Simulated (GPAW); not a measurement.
TiSe:

```xyz
4
Lattice="4.1784 0.0000 0.0000 0.0000 4.1784 0.0000 0.0000 0.0000 5.9844" Properties=species:S:1:pos:R:3 pbc="T T T"
Se    0.0000    2.0892    4.5515
Se    2.0892    0.0000    1.4329
Ti    0.0000    0.0000    0.0000
Ti    2.0892    2.0892    0.0000
```

The cell comes from a database or a generator and needn't be the stable form of this composition.

```yaml
Program: GPAW 26.7.0
Task: single point
Functional: PBEsol
Potentials_or_basis: PAW data sets generated in the run's folder for this functional
Cutoff: 600 eV
Basis: pw
k_mesh: 7 × 7 × 5
Occupations: fermi-dirac, width 0.05 eV
Spin: no spin polarisation
```

On this cell: pressure -2.9 GPa; largest force 0.303 eV/Å; band gap on the k mesh none (metal or under the smearing width).

The same run follows on a disturbed copy (atoms moved at random, drawn with an rms of 0.05 Å):

```
Se Ti
1.0
     4.17836    0.00000    0.00000
     0.00000    4.17836    0.00000
     0.00000    0.00000    5.98442
Se Ti
2 2
Direct
  0.00299 0.50395 0.76098
  0.49274 0.99525 0.23695
  0.99838 0.99981 0.00386
  0.50082 0.50299 0.00570
```

**Question.** What does the disturbed cell give?

**Answer.** The energy (extrapolated to zero smearing) moves by +3.7 meV/atom; pressure -2.5 GPa; largest force 0.525 eV/Å; band gap on the k mesh none (metal or under the smearing width).

Forces on the atoms (eV/Å):
```
Se  -0.079 -0.125  0.504
Se   0.216  0.285  0.079
Ti  -0.145  0.146 -0.252
Ti   0.008 -0.307 -0.331
```

Stress tensor (GPa, compression positive):
```
-2.97 -0.02  0.63
-0.02 -2.60  0.88
 0.63  0.88 -2.03
```

Caveats: this functional lacks dispersion, which binds the layers, so the pressure and a relaxed spacing across them are unreliable (some runs).

Time and hardware: of two timed runs behind this (PBEsol single point; inputs of 4 atoms), the shorter took 64 s of wall time and the longer 4.3 min, on one thread of Arm Neoverse V2. The hosts were shared with other jobs.
